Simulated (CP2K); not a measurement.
# WCl4O (SMILES O=[W](Cl)(Cl)(Cl)Cl) at PBE/TZV2P-MOLOPT-PBE-GTH (core potential)

What is the energy change on altering one bond length of WCl4O at PBE/TZV2P-MOLOPT-PBE-GTH (core potential)? 

The calculation is run with CP2K 2026.2.

## 1. Starting point

WCl4O: 6 atoms, total charge 0, spin state singlet. As SMILES, `O=[W](Cl)(Cl)(Cl)Cl`. The coordinates come from a PBE0-D4/def2-TZVP relaxation.

Bond lengths: O1–W2 1.668 Å, W2–Cl3 2.287 Å, W2–Cl4 2.287 Å, W2–Cl5 2.287 Å, W2–Cl6 2.287 Å. Angles: O1–W2–Cl3 104.0°, O1–W2–Cl4 103.9°, O1–W2–Cl5 103.9°, O1–W2–Cl6 103.9°, Cl3–W2–Cl4 152.1°, Cl3–W2–Cl5 86.7°, Cl3–W2–Cl6 86.7°, Cl4–W2–Cl5 86.7°, Cl4–W2–Cl6 86.7°, Cl5–W2–Cl6 152.1°.

## 2. A single-point energy at PBE/TZV2P-MOLOPT-PBE-GTH (core potential)

Input file gas.inp:

```
&GLOBAL
 PROJECT gas
 RUN_TYPE ENERGY
 PRINT_LEVEL MEDIUM
&END GLOBAL

&FORCE_EVAL
 METHOD QUICKSTEP
 &DFT
  BASIS_SET_FILE_NAME BASIS_MOLOPT_UZH
  POTENTIAL_FILE_NAME POTENTIAL_UZH
  &QS
   METHOD GPW
   EPS_DEFAULT 1.0E-10
  &END QS
  # plane-wave cutoff in Ry
  &MGRID
   CUTOFF 400
   REL_CUTOFF 50
   NGRIDS 4
  &END MGRID
  # no periodic images
  &POISSON
   PERIODIC NONE
   POISSON_SOLVER MULTIPOLE
  &END POISSON
  # SCF settings
  &SCF
   SCF_GUESS ATOMIC
   EPS_SCF 1.0E-06
   MAX_SCF 40
   &OT
    MINIMIZER DIIS
    PRECONDITIONER FULL_ALL
   &END OT
   &OUTER_SCF
    EPS_SCF 1.0E-06
    MAX_SCF 8
   &END OUTER_SCF
  &END SCF
  # exchange and correlation
  &XC
   &XC_FUNCTIONAL PBE
   &END XC_FUNCTIONAL
  &END XC
  # extra output
  &PRINT
   &MOMENTS
    PERIODIC F
    REFERENCE COM
    MAX_MOMENT 1
   &END MOMENTS
   &MO_CUBES
    NLUMO 3
    NHOMO -1
    WRITE_CUBE F
   &END MO_CUBES
   &HIRSHFELD OFF
   &END HIRSHFELD
  &END PRINT
 &END DFT
 &SUBSYS
  # box in angstrom
  &CELL
   ABC 10.8 9.4 10.8
   PERIODIC NONE
  &END CELL
  &COORD
   SCALED T
   O    0.49882546   0.37151543   0.52180556
   W    0.49970880   0.54790691   0.50541667
   Cl   0.67709676   0.61779947   0.60382222
   Cl   0.32290324   0.59466968   0.39617222
   Cl   0.60430972   0.58391968   0.32395741
   Cl   0.39569120   0.62848457   0.67604259
  &END COORD
  &KIND O
   BASIS_SET TZV2P-MOLOPT-PBE-GTH-q6
   POTENTIAL GTH-PBE-q6
  &END KIND
  &KIND W
   BASIS_SET TZV2P-MOLOPT-PBE-GTH-q14
   POTENTIAL GTH-PBE-q14
  &END KIND
  &KIND Cl
   BASIS_SET TZV2P-MOLOPT-PBE-GTH-q7
   POTENTIAL GTH-PBE-q7
  &END KIND
 &END SUBSYS
&END FORCE_EVAL
```

Started as:

```bash
$ OMP_NUM_THREADS=1 cp2k.psmp gas.inp > gas.out
```

Log:

```text
CP2K| version string:                                       CP2K version 2026.2
[...]
 GLOBAL| Method name                                                        CP2K
[...]
 GLOBAL| Run type                                                         ENERGY
[...]
 DFT| Spin restricted Kohn-Sham (RKS) calculation                            RKS
 DFT| Multiplicity                                                             1
[...]
 DFT| Charge                                                                   0
[...]
 FUNCTIONAL| PBE:
 QS| Method:                                                                 GPW
[...]
 QS| Density cutoff [a.u.]:                                                200.0
[...]
 QS| Relative density cutoff [a.u.]:                                        25.0
[...]
                             - Atoms:                                          6
[...]
                             - Spherical basis functions:                    187
[...]
 Number of electrons:                                                         48
[...]
     1 OT DIIS     0.15E+00    2.6     0.08462118      -140.6179399263 -1.41E+02
[...]
     7 OT DIIS     0.15E+00    2.8     0.00000016      -144.2526517160 -1.73E-10
  *** SCF run converged in     7 steps ***
[...]
  Overlap energy of the core charge distribution:               0.00000288460707
  Self energy of the core charge distribution:               -278.67619762208977
  Core Hamiltonian energy:                                     64.65715294297405
  Hartree energy:                                              92.47789709660482
  Exchange-correlation energy:                                -22.71150701808840
  Total energy:                                              -144.25265171599224
[...]
                     Mulliken Population Analysis
 #  Atom  Element  Kind  Atomic population                           Net charge
       1     O        1          6.295466                             -0.295466
       2     W        2         12.733807                              1.266193
       3     Cl       3          7.242829                             -0.242829
       4     Cl       3          7.242519                             -0.242519
       5     Cl       3          7.242385                             -0.242385
       6     Cl       3          7.242995                             -0.242995
 # Total charge                             48.000000                  0.000000
[...]
  Dipole moment [Debye]
    X=  0.3764347E-02 Y=  0.6033803E+00 Z= -0.7163851E-01  Total=      0.6076298
[...]
 WARNING : did not converge in ot_eigensolver
 number of iterations          299  exceeded maximum
 current gradient / target gradient   9.3498904199983392E-005  /    1.0000000000000001E-005
[...]
 HOMO - LUMO gap [eV] :    2.114671
 ENERGY| Total FORCE_EVAL ( QS ) energy [hartree]           -144.252651715992243
[...]
```

It took 2.2 min on 1 thread of Intel Xeon at 2.70GHz, shared host; peak memory 0.93 GiB.

## 3. The distorted shape, same level

Input file gas.inp:

```
&force_eval
 method Quickstep
 &dft
  basis_set_file_name BASIS_MOLOPT_UZH
  potential_file_name POTENTIAL_UZH
  ! Quickstep
  &qs
   method GPW
   eps_default 1.0E-10
  &end
  ! plane-wave cutoff in Ry
  &mgrid
   cutoff 400
   rel_cutoff 50
   ngrids 4
  &end
  &poisson
   periodic NONE
   poisson_solver MULTIPOLE
  &end
  ! self-consistent field
  &scf
   scf_guess ATOMIC
   eps_scf 1.0E-06
   max_scf 50
   &ot
    minimizer CG
    preconditioner FULL_ALL
   &end
   &outer_scf
    eps_scf 1.0E-06
    max_scf 5
   &end
  &end
  ! functional
  &xc
   &xc_functional PBE
   &end
  &end
  ! extra output
  &print
   &moments
    periodic F
    reference COM
    max_moment 1
   &end
   &mo_cubes
    nlumo 5
    nhomo -1
    write_cube F
   &end
   &hirshfeld OFF
   &end
  &end
 &end
 &subsys
  &cell
   abc 10.8 9.7 10.8
   periodic NONE
  &end
  &coord
   O      5.385884     3.517867     5.662055
   W      5.396855     5.424702     5.458500
   Cl     7.312645     6.081692     6.521280
   Cl     3.487355     5.864272     4.278660
   Cl     6.526545     5.763222     3.498740
   Cl     4.273465     6.182132     7.301260
  &end
  &kind O
   basis_set TZV2P-MOLOPT-PBE-GTH-q6
   potential GTH-PBE-q6
  &end
  &kind W
   basis_set TZV2P-MOLOPT-PBE-GTH-q14
   potential GTH-PBE-q14
  &end
  &kind Cl
   basis_set TZV2P-MOLOPT-PBE-GTH-q7
   potential GTH-PBE-q7
  &end
 &end
&end

&global
 project_name gas
 run_type ENERGY
 print_level MEDIUM
&end
```

Started as:

```bash
$ OMP_NUM_THREADS=1 cp2k.psmp -i gas.inp > gas.out 2>&1
```

Log, shortened:

```text
CP2K| version string:                                       CP2K version 2026.2
[...]
 GLOBAL| Method name                                                        CP2K
[...]
 GLOBAL| Run type                                                         ENERGY
[...]
 DFT| Spin restricted Kohn-Sham (RKS) calculation                            RKS
 DFT| Multiplicity                                                             1
[...]
 DFT| Charge                                                                   0
[...]
 FUNCTIONAL| PBE:
 QS| Method:                                                                 GPW
[...]
 QS| Density cutoff [a.u.]:                                                200.0
[...]
 QS| Relative density cutoff [a.u.]:                                        25.0
[...]
                             - Atoms:                                          6
[...]
                             - Spherical basis functions:                    187
[...]
 Number of electrons:                                                         48
[...]
     1 OT CG       0.15E+00    2.6     0.07945574      -141.0858573899 -1.41E+02
[...]
     4 OT CG       0.63E-01    2.9     0.00000040      -144.2133458243 -3.26E-10
  *** SCF run converged in     4 steps ***
[...]
  Overlap energy of the core charge distribution:               0.00000003997508
  Self energy of the core charge distribution:               -278.67619762208977
  Core Hamiltonian energy:                                     64.18173911194489
  Hartree energy:                                              92.85353355445486
  Exchange-correlation energy:                                -22.57242090856148
  Total energy:                                              -144.21334582427642
[...]
                     Mulliken Population Analysis
 #  Atom  Element  Kind  Atomic population                           Net charge
       1     O        1          6.422893                             -0.422893
       2     W        2         12.687728                              1.312272
       3     Cl       3          7.222491                             -0.222491
       4     Cl       3          7.222212                             -0.222212
[...]
  Dipole moment [Debye]
    X=  0.1014412E-01 Y=  0.1715850E+01 Z= -0.1903708E+00  Total=      1.7264085
[...]
 HOMO - LUMO gap [eV] :    2.144738
 ENERGY| Total FORCE_EVAL ( QS ) energy [hartree]           -144.213345824276416
[...]
```

Run time: 4.3 min. Hardware: 1 thread of Intel Xeon at 2.70GHz, shared host; peak memory 0.93 GiB.

## 4. Results

At PBE/TZV2P-MOLOPT-PBE-GTH (core potential):

| quantity | value |
| --- | --- |
| first shape: total energy | -144.25265 Eh |
| first shape: dipole moment | 0.61 D |
| first shape: HOMO energy | -7.58 eV |
| first shape: LUMO energy | -5.46 eV |
| first shape: HOMO–LUMO gap | 2.11 eV |
| distorted shape: total energy | -144.21335 Eh |
| distorted shape: dipole moment | 1.73 D |
| distorted shape: HOMO energy | -7.75 eV |
| distorted shape: LUMO energy | -5.61 eV |
| distorted shape: HOMO–LUMO gap | 2.14 eV |
| energy change with the O1–W2 bond stretched from 1.668 to 1.918 Å | 1.070 eV |

What this shows: With the O1–W2 bond stretched from 1.668 to 1.918 Å the energy rises by 1.07 eV (25 kcal/mol). The first shape isn't relaxed at this level, so the change isn't measured from a minimum.
